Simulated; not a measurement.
# Na3HfO: from a guess to a relaxed structure, part 3 of 3

The task: take a trial cell of Na3HfO to zero force and stress.

DFT PBE, scalar-relativistic, plane waves, PAW. The steps go on from the part before.

### Step 4. Full relaxation

The end of the coarse run is made exact in the group found at a tolerance of 0.06 Å and reduced to its primitive cell.

input.yaml reads:

```yaml
crystal:
  lattice:
    - [6.6594079119, 0.0, 0.0]
    - [-3.329703956, 5.7672164259, 0.0]
    - [0.0, 0.0, 3.9253541965]
  atoms:
    - { symbol: Na, position: [0.5, 0.0, 0.5] }
    - { symbol: Na, position: [0.0, 0.5, 0.5] }
    - { symbol: Na, position: [0.5, 0.5, 0.5] }
    - { symbol: Hf, position: [0.0, 0.0, 0.0] }
    - { symbol: O, position: [0.0, 0.0, 0.5] }
basis:
  ecutwfc: 420
kpoints:
  mp_grid: { grid: [6, 6, 10] }
hamiltonian:
  xc: pbe
scf:
  occupations: { method: gaussian, width: 0.1 }
output:
  forces: true
  stress: true
  eigenvalues: true
relax:
  adjacent_minimum: "off"
  f_tol: 0.01
  max_steps: 80
  cell: { stress_tol: 0.05 }
```

Started as:

```
dft run input.yaml --threads 1 --pin off --max-ram 2560MiB --backend cpu --events-out ev --progress --plain --runs-dir out
```

Output:

```text
Warning: RAYON_NUM_THREADS=1 ignored (pool sized by the plan → 1); use --threads N
Engine: dft, aarch64-unknown-linux-gnu
Pseudopotentials: kind: paw
Pseudopotential: Na, paw, valence charge 9, recommended cutoff 420 eV (normal), Na.paw
Pseudopotential: Hf, paw, valence charge 26, recommended cutoff 420 eV (normal), Hf.paw
Pseudopotential: O, paw, valence charge 6, recommended cutoff 420 eV (normal), O.paw
Functional definition: PBE
  parameter kappa = 0.804
  parameter beta = 0.06672455060314922
  exchange = pbe_x(kappa = kappa, mu = beta*pi^2/3)
  correlation = pbe_c(beta = beta)
Crystal: 5 atoms, lattice volume = 150.758 Å³
Basis set: ecut = 420 eV, 2929 PW (Γ), exchange–correlation on 90×90×54 points (8 copies of the dense FFT grid, shifted against one another)
Bands: 36, of which v1, the nominal top of the filled ones, is band 30 counted from 1 (29 counted from 0)
Symmetry: 24 space group operations
Space group: P6/mmm (ITA 191), of the structure as read, at distance tolerance 5.3e-5 Å
k-points: 42 of 360
Non-local potential: Na, projectors of the file, l = 0: 3, l = 1: 2, l = 2: 1
Non-local potential: Hf, projectors of the file, l = 0: 3, l = 1: 2, l = 2: 2, l = 3: 3
Non-local potential: O, projectors of the file, l = 0: 2, l = 1: 2, l = 2: 1
PAW form: soft (Blöchl's): semilocal exchange-correlation on the pseudo side does not see the compensation charge
PAW one-centre angular grid: Na, 110 points (default); XC on 64 Gauss nodes
PAW one-centre angular grid: Hf, 590 points (default); XC on 64 Gauss nodes
PAW one-centre angular grid: O, 110 points (default); XC on 64 Gauss nodes
Initial density: superposition of atomic densities (neutral atoms: chi_scale 0, normalization atom), corrected by the library's trained network
Initial wavefunctions: pseudopotential atomic-orbital guess
Functional: x = pbe(κ = 0.804, μ = 0.2195149727645171), c = pbe(β = 0.06672455060314922)
SCF iter   1: F=—  HF=-20748.076428 eV  |F-HF|=—  |Δ(HF+E_count)|=         —  Δρ=6.27e-3  dr2=2.17e-1  ethr=1.77e-3  ⟨swp⟩=5.5  Hψ=5192  notcnv=0
preconditioner: auto → Kerker (q_TF=auto, 2.333 Å⁻¹)  [metal: Δε(μ)=0.054 eV  Ē_g=10.645 eV  σ=0.100 eV  W_gap=0.29  n_scr=32 (ndim 8)  ℏωp=15.1 eV  f_vac=0.000  D(μ)=3.80/eV (n_scr^D=26)]
SCF iter   2: F=—  HF=-20748.053425 eV  |F-HF|=—  |Δ(HF+E_count)|=   2.30e-2  Δρ=3.43e-3  dr2=7.00e-2  ethr=3.68e-4  ⟨swp⟩=1.7  Hψ=1937  notcnv=0  defer=27
SCF iter   3: F=—  HF=-20748.046835 eV  |F-HF|=—  |Δ(HF+E_count)|=   6.59e-3  Δρ=2.51e-3  dr2=2.75e-2  ethr=1.19e-4  ⟨swp⟩=2.0  Hψ=1946  notcnv=0  defer=27
SCF iter   4: F=—  HF=-20748.042332 eV  |F-HF|=—  |Δ(HF+E_count)|=   4.50e-3  Δρ=1.20e-3  dr2=5.97e-3  ethr=4.66e-5  ⟨swp⟩=2.0  Hψ=1972  notcnv=0  defer=27
SCF iter   5: F=—  HF=-20748.041183 eV  |F-HF|=—  |Δ(HF+E_count)|=   1.15e-3  Δρ=6.14e-4  dr2=1.35e-3  ethr=1.01e-5  ⟨swp⟩=2.0  Hψ=1950  notcnv=0  defer=27
SCF iter   6: F=—  HF=-20748.040778 eV  |F-HF|=—  |Δ(HF+E_count)|=   4.05e-4  Δρ=2.32e-4  dr2=1.13e-4  ethr=2.28e-6  ⟨swp⟩=2.0  Hψ=1977  notcnv=0  defer=27
SCF iter   7: F=—  HF=-20748.040792 eV  |F-HF|=—  |Δ(HF+E_count)|=   1.45e-5  Δρ=7.92e-5  dr2=1.85e-5  ethr=1.91e-7  ⟨swp⟩=2.0  Hψ=2686  notcnv=0  defer=27
SCF iter   8: F=—  HF=-20748.040459 eV  |F-HF|=—  |Δ(HF+E_count)|=   3.33e-4  Δρ=3.46e-5  dr2=3.12e-6  ethr=3.14e-8  ⟨swp⟩=2.0  Hψ=2705  notcnv=0  defer=38
SCF iter   9: F=—  HF=-20748.040458 eV  |F-HF|=—  |Δ(HF+E_count)|=   3.97e-7  Δρ=1.76e-5  dr2=5.87e-7  ethr=5.30e-9  ⟨swp⟩=2.0  Hψ=2669  notcnv=0  defer=38
SCF iter  10: F=-20748.040458 eV  HF=-20748.040458 eV  |F-HF|=3.12e-8  |Δ(HF+E_count)|=   1.38e-7  Δρ=6.28e-6  dr2=6.97e-8  ethr=1.69e-10  ⟨swp⟩=7.6  Hψ=6415  notcnv=0
SCF 1 converged in 10 iterations: F = -20748.040458 eV  dr2 = 6.97e-8
relax step   1: F+E_penalty+E_count = -20748.04045795 eV  Δ(F+E_penalty+E_count) = +0.000e0 eV  max|allowed force component| = 9.046e-29 eV/Å  Δτ_max = 0.0000 Å  P = +0.077 GPa  Ω = 150.758 Å³  (10 SCF iters, dr2 threshold 1.00e-7 eV, accepted)
Crystal: 5 atoms, lattice volume = 150.983 Å³
Basis set: ecut = 420 eV, 2953 PW (Γ), exchange–correlation on 90×90×54 points (8 copies of the dense FFT grid, shifted against one another)
Initial density: handed on by an earlier stage of this run
Initial wavefunctions: those handed on with the density
iter 1 solved again at ethr=1.96e-8 eV; its pass at ethr=3.10e-3 eV (dr2=1.16e-5 eV) is discarded
SCF iter   1: F=—  HF=-20748.040748 eV  |F-HF|=—  |Δ(HF+E_count)|=         —  Δρ=6.55e-5  dr2=9.86e-6  ethr=1.96e-8  ⟨swp⟩=2.0  Hψ=6395  notcnv=0
preconditioner: auto → Kerker (q_TF=auto, 2.333 Å⁻¹)  [metal: Δε(μ)=0.034 eV  Ē_g=10.713 eV  σ=0.100 eV  W_gap=0.18  n_scr=32 (ndim 8)  ℏωp=15.1 eV  f_vac=0.000  D(μ)=3.65/eV (n_scr^D=26)]
SCF iter   2: F=—  HF=-20748.040416 eV  |F-HF|=—  |Δ(HF+E_count)|=   3.31e-4  Δρ=3.99e-5  dr2=5.09e-6  ethr=1.67e-8  ⟨swp⟩=2.0  Hψ=2422  notcnv=0
SCF iter   3: F=—  HF=-20748.040415 eV  |F-HF|=—  |Δ(HF+E_count)|=   1.59e-6  Δρ=1.62e-5  dr2=8.76e-7  ethr=8.63e-9  ⟨swp⟩=2.0  Hψ=2071  notcnv=0
SCF iter   4: F=—  HF=-20748.040415 eV  |F-HF|=—  |Δ(HF+E_count)|=   1.59e-7  Δρ=1.39e-5  dr2=3.00e-7  ethr=1.48e-9  ⟨swp⟩=2.0  Hψ=2049  notcnv=0
SCF iter   5: F=—  HF=-20748.040415 eV  |F-HF|=—  |Δ(HF+E_count)|=   4.86e-8  Δρ=4.84e-6  dr2=4.81e-8  ethr=5.08e-10  ⟨swp⟩=2.0  Hψ=2053  notcnv=0
SCF iter   6: F=-20748.040415 eV  HF=-20748.040415 eV  |F-HF|=4.08e-9  |Δ(HF+E_count)|=   6.09e-9  Δρ=1.83e-6  dr2=5.49e-9  ethr=7.99e-11  ⟨swp⟩=4.0  Hψ=5132  notcnv=0
SCF 2 converged in 6 iterations: F = -20748.040415 eV  dr2 = 5.49e-9
relax step   2: F+E_penalty+E_count = -20748.04041463 eV  Δ(F+E_penalty+E_count) = +4.332e-5 eV  max|allowed force component| = 6.090e-29 eV/Å  Δτ_max = 0.0000 Å  P = +0.023 GPa  Ω = 150.983 Å³  energy of the carried Pulay correction = -1.147e-4 eV  (6 SCF iters, dr2 threshold 4.72e-8 eV, accepted)
Initial wavefunctions: pseudopotential atomic-orbital guess (no wavefunctions were taken with the density)
iter 1 solved again at ethr=6.06e-8 eV; its pass at ethr=3.10e-3 eV (dr2=3.58e-5 eV) is discarded
SCF iter   1: F=—  HF=-20748.040547 eV  |F-HF|=—  |Δ(HF+E_count)|=         —  Δρ=1.18e-4  dr2=4.85e-7  ethr=6.06e-8  ⟨swp⟩=3.1  Hψ=8955  notcnv=0
SCF iter   2: F=—  HF=-20748.040454 eV  |F-HF|=—  |Δ(HF+E_count)|=   9.27e-5  Δρ=5.98e-5  dr2=1.59e-7  ethr=8.22e-10  ⟨swp⟩=3.0  Hψ=2802  notcnv=0
SCF iter   3: F=—  HF=-20748.040526 eV  |F-HF|=—  |Δ(HF+E_count)|=   7.15e-5  Δρ=1.94e-5  dr2=2.99e-8  ethr=2.70e-10  ⟨swp⟩=2.0  Hψ=2209  notcnv=0
SCF iter   4: F=—  HF=-20748.040534 eV  |F-HF|=—  |Δ(HF+E_count)|=   8.06e-6  Δρ=1.04e-6  dr2=1.54e-9  ethr=5.07e-11  ⟨swp⟩=2.0  Hψ=2210  notcnv=0
SCF iter   5: F=—  HF=-20748.040534 eV  |F-HF|=—  |Δ(HF+E_count)|=   4.91e-9  Δρ=5.47e-7  dr2=5.77e-10  ethr=2.61e-12  ⟨swp⟩=2.0  Hψ=2577  notcnv=0
SCF iter   6: F=—  HF=-20748.040534 eV  |F-HF|=—  |Δ(HF+E_count)|=  3.27e-11  Δρ=3.04e-7  dr2=2.88e-10  ethr=1.00e-12  ⟨swp⟩=2.0  Hψ=1921  notcnv=0
SCF iter   7: F=-20748.040534 eV  HF=-20748.040534 eV  |F-HF|=7.28e-12  |Δ(HF+E_count)|=  2.55e-11  Δρ=1.46e-7  dr2=2.92e-11  ethr=1.00e-12  ⟨swp⟩=3.6  Hψ=5645  notcnv=0
SCF 3 converged in 7 iterations: F = -20748.040534 eV  dr2 = 2.92e-11
relax step   3: F+E_penalty+E_count = -20748.04053385 eV  Δ(F+E_penalty+E_count) = -1.192e-4 eV  max|allowed force component| = 3.395e-29 eV/Å  Δτ_max = 0.0000 Å  P = +0.024 GPa  Ω = 150.983 Å³  stress off target by 3.24e-2 GPa  SCF on the basis re-selected at this cell (its energy is not comparable with the rows above)  (7 SCF iters)
basis re-selected at this cell: Δ(F+E_penalty+E_count) = -1.192e-4 eV, ΔP = +0.001 GPa vs the last step (what re-selecting the basis moved, of the pressure what is left beyond the Pulay correction that the steps carried, after the strain that the cell walked since its last selection, with what the two solves' SCF thresholds leave and, on support functions, any second-order correction that the steps lacked; it is no measure of the basis error at this ecutwfc). This SCF's stress stands 3.24e-2 GPa from its target on what of the cell is left free (relax.cell.stress_tol is 5.00e-2 GPa) and its largest allowed force component is 3.39e-29 eV/Å (relax.f_tol is 1.00e-2 eV/Å): within both
SCF converged after 7 iterations
Free energy (F): -20748.040534 eV
Harris-Foulkes:  -20748.040534 eV  (|F-HF|=7.28e-12)
Internal energy: -20748.022292 eV  (E = F + TS)
E sigma→0 (E₀):  -20748.031413 eV
Entropy (-TS):   -0.018242 eV (-3.648 meV/atom)
Fermi energy:    4.556404 eV
--- Per-component energies (eV) ---
  E_band       = -1083.481823
  E_kinetic    = 954.913024
  E_local      = -13298.620895  (includes V_loc(G=0)·N_el)
  E_nonlocal   = -850.172663
  E_hartree    = 5674.079894
  E_xc         = -486.480929
  E_vxc        = -504.700937  (∫ρ·V_xc dr)
  E_paw        = -7875.253981  (= ΣΔE_a)
  E_vpaw       = 1266.937598  (= ΣTr[D̂ρ^β])
  E_aug_tail   = 0.002302  (compensation charges beyond the density's cutoff)
  E_ewald      = -4866.489044
  E_smearing   = -0.018242  (= −TS)
  E_closure    = 0.000000  (closes the sum)
  Σ components = -20748.040534   (vs F -20748.040534, Δ=0.00e0)
--- Forces (eV/Å), atoms counted from 1 ---
  atom   1  Na     0.00000000     0.00000000     0.00000000
  atom   2  Na    -0.00000000     0.00000000     0.00000000
  atom   3  Na     0.00000000    -0.00000000     0.00000000
  atom   4  Hf     0.00000000     0.00000000     0.00000000
  atom   5  O      0.00000000     0.00000000     0.00000000
  max |Σ_I F_I| component: 5.10e-29 eV/Å
--- Stress (GPa, compression-positive) ---
        0.032407       0.000000      -0.000000
        0.000000       0.032407       0.000000
       -0.000000       0.000000       0.007580
  P = ⅓ Tr σ = 0.0241 GPa (0.241 kbar)
--- Band table (eV; the first three rows and the last of 42) ---
  k-point 0: bands = ["-58.8574", "-48.5336", "-48.5290", "-48.5290", "-27.5621", "-27.5478", "-27.5478", "-20.5234", "-20.4803", "-20.4803", "-20.4408", "-20.4408", "-20.4368", "-20.4194", "-20.4108", "-20.4108", "-15.4257", "-8.8529", "-8.8528", "-8.7586", "-8.7586", "-8.7317", "-8.6959", "-8.6959", "-0.1762", "-0.1762", "0.8160", "1.0217", "4.2166", "4.2166", "5.5802", "5.7322", "5.7322", "6.0014", "6.3359", "6.3359"]
  k-point 1: bands = ["-58.8573", "-48.5335", "-48.5290", "-48.5290", "-27.5863", "-27.5470", "-27.5470", "-20.5232", "-20.4802", "-20.4802", "-20.4407", "-20.4407", "-20.4367", "-20.4205", "-20.4118", "-20.4118", "-15.3002", "-8.8529", "-8.8528", "-8.7587", "-8.7587", "-8.7203", "-8.6935", "-8.6935", "-0.2908", "-0.2908", "0.3683", "1.1136", "4.2761", "4.2761", "5.6687", "5.9082", "5.9082", "6.0078", "6.4503", "6.4503"]
  k-point 2: bands = ["-58.8570", "-48.5335", "-48.5289", "-48.5289", "-27.6486", "-27.5450", "-27.5450", "-20.5229", "-20.4799", "-20.4799", "-20.4405", "-20.4405", "-20.4365", "-20.4234", "-20.4143", "-20.4143", "-14.9593", "-8.8529", "-8.8527", "-8.7590", "-8.7590", "-8.6873", "-8.6873", "-8.6847", "-0.7048", "-0.5639", "-0.5639", "1.3797", "4.4422", "4.4422", "5.9212", "5.9341", "6.2867", "6.2867", "6.8353", "6.8353"]
  k-point 41: bands = ["-58.8562", "-48.5310", "-48.5310", "-48.5288", "-27.8049", "-27.5395", "-27.5395", "-20.4908", "-20.4908", "-20.4644", "-20.4551", "-20.4479", "-20.4479", "-20.4259", "-20.4259", "-20.4209", "-13.9523", "-8.8528", "-8.8527", "-8.7597", "-8.7597", "-8.6705", "-8.6705", "-8.5147", "-3.2459", "-1.1826", "-1.1826", "3.3821", "4.6658", "4.6658", "5.6424", "5.6424", "5.7069", "5.7069", "6.5589", "8.4690"]
--- Relaxed structure (2 steps of the walk, 2 accepted, 1 SCFs on fresh bases) ---
  F+E_penalty+E_count = -20748.04053385 eV   max|allowed force component| = 3.395e-29 eV/Å   (the final SCF, on the basis selected at the relaxed cell)
  cell:  # Å, volume = 150.9826 Å³
    - [6.662593921099054, 2.8881067076524692e-11, -5.394760938317883e-31]
    - [-3.331296960574539, 5.769975590757113, -1.0779474854144414e-19]
    - [4.734831288938476e-35, -7.336859540241779e-20, 3.927441292904649]
  atoms:
    - { symbol: Na, position: [0.49999999999999994, 2.3194743714221936e-28, 0.49999999999999994] }
    - { symbol: Na, position: [3.178895397768823e-21, 0.49999999999999994, 0.49999999999999994] }
    - { symbol: Na, position: [0.5, 0.5000000000000001, 0.49999999999999994] }
    - { symbol: Hf, position: [-6.2115082480054444e-37, -2.782870455676908e-37, 1.131959884853339e-72] }
    - { symbol: O, position: [3.385423730368188e-36, 3.76158192263132e-36, 0.49999999999999994] }
```

It took 42 s on 1 thread of Arm Neoverse V1, shared host; peak memory 0.49 GiB.

Relaxation path:

```csv
step,energy from step 1 (eV/cell),largest force component (eV/Å),pressure (GPa),volume (Å³)
1,0.0000,0.0000,0.08,150.76
2,0.0000,0.0000,0.02,150.98
3,-0.0001,0.0000,0.02,150.98
```

Step 1 is the start. Step 3 repeats the geometry before it on a plane-wave basis chosen anew for that cell, so its energy need not be comparable with the rows above.

|  | before | after | change |
| --- | --- | --- | --- |
| a (Å) | 6.659 | 6.663 | 0.0 % |
| b (Å) | 6.659 | 6.663 | 0.0 % |
| c (Å) | 3.925 | 3.927 | +0.1 % |
| volume (Å³/atom) | 30.15 | 30.20 | +0.1 % |
| shortest distance (Å) | 1.963 | 1.964 | +0.1 % |
| space group (0.01 Å) | P6/mmm | P6/mmm | same |

Forces and stress were held to the start's 24 operations: a distortion of lower symmetry was not tested.

### Step 5. Changing settings: ecutwfc 450 eV, xc pbesol

input.yaml reads:

```yaml
crystal:
  lattice:
    - [6.6625939211, 0.0, 0.0]
    - [-3.3312969606, 5.7699755908, 0.0]
    - [0.0, 0.0, 3.9274412929]
  atoms:
    - { symbol: Na, position: [0.5, 0.0, 0.5] }
    - { symbol: Na, position: [0.0, 0.5, 0.5] }
    - { symbol: Na, position: [0.5, 0.5, 0.5] }
    - { symbol: Hf, position: [0.0, 0.0, 0.0] }
    - { symbol: O, position: [0.0, 0.0, 0.5] }
basis:
  ecutwfc: "450 eV"
kpoints:
  mp_grid: { grid: [6, 6, 10] }
hamiltonian:
  xc: pbesol
scf:
  occupations: { method: gaussian, width: 0.1 }
output:
  forces: true
  eigenvalues: true
  stress: true
```

Started as:

```
dft run input.yaml --threads 1 --pin off --max-ram 2560MiB --backend cpu --events-out ev --progress --plain --runs-dir out
```

Output, cut to the lines that bear on the results:

```text
Warning: RAYON_NUM_THREADS=1 ignored (pool sized by the plan → 1); use --threads N
[...]
Pseudopotentials: kind: paw
Pseudopotential: Na, paw, valence charge 9, recommended cutoff 420 eV (normal), Na.paw
Pseudopotential: Hf, paw, valence charge 26, recommended cutoff 420 eV (normal), Hf.paw
Pseudopotential: O, paw, valence charge 6, recommended cutoff 420 eV (normal), O.paw
Functional definition: PBEsol
[...]
Crystal: 5 atoms, lattice volume = 150.983 Å³
[...]
  atom   2  Na     0.00000000     0.00000000     0.00000000
  atom   3  Na    -0.00000000     0.00000000     0.00000000
  atom   4  Hf     0.00000000     0.00000000     0.00000000
  atom   5  O      0.00000000     0.00000000     0.00000000
[...]
--- Stress (GPa, compression-positive) ---
       -0.378610       0.000000       0.000000
        0.000000      -0.378610       0.000000
        0.000000       0.000000      -1.823326
  P = ⅓ Tr σ = -0.8602 GPa (-8.602 kbar)
--- Band table (eV; the first three rows and the last of 42) ---
[...]
```

Wall time 16 s (1 thread of Arm Neoverse V1, shared host); peak memory 0.5 GiB.

| run | ending | energy change | pressure (GPa) | gap (eV) | force (eV/Å) | cycles | time |
| --- | --- | --- | --- | --- | --- | --- | --- |
| step 4 | converged | - | 0.0 | 0.00 | 0.00 | - | 42 s |
| variant | converged | not comparable | -0.9 | 0.00 | 0.00 | 10 | 16 s |

After a change of functional the difference of the totals has no physical meaning; the pressure goes from 0.0 to -0.9 GPa. The cutoff changed too.

### Step 6. What came out

This closing draws on all 3 parts. Changes of volume or cell count from the first structure of part 1.

```
                                                              quantity                                                                       value
                                symmetry at the end (tolerance 0.05 Å)                                                space group P6/mmm (No. 191)
                                                     conventional cell  a = 6.663 Å, b = 6.663 Å, c = 3.927 Å, α = 90.00°, β = 90.00°, γ = 120.00°
                                                                volume                                                               30.20 Å³/atom
energy over the elements (uncorrected; H, N, O, F and Cl as molecules)                                                               -0.49 eV/atom
                                                       gap on the mesh                                                                none (metal)
```

The symmetry goes from space group P6mm (No. 183) to space group P6/mmm (No. 191), and the volume per atom grows by 53.2 % from the first guess. It lies below the elements, which doesn't yet make it stable: competing phases were not computed in this session. No finished test with a distortion of lower symmetry is shown, so the end may be a saddle point. The runs treat Hf without spin-orbit coupling. The final runs have no spin polarisation, so a magnetic state may lie lower. Where forces pass 15 eV/Å atoms stand far too close, the PAW spheres overlap strongly and those numbers are rough.
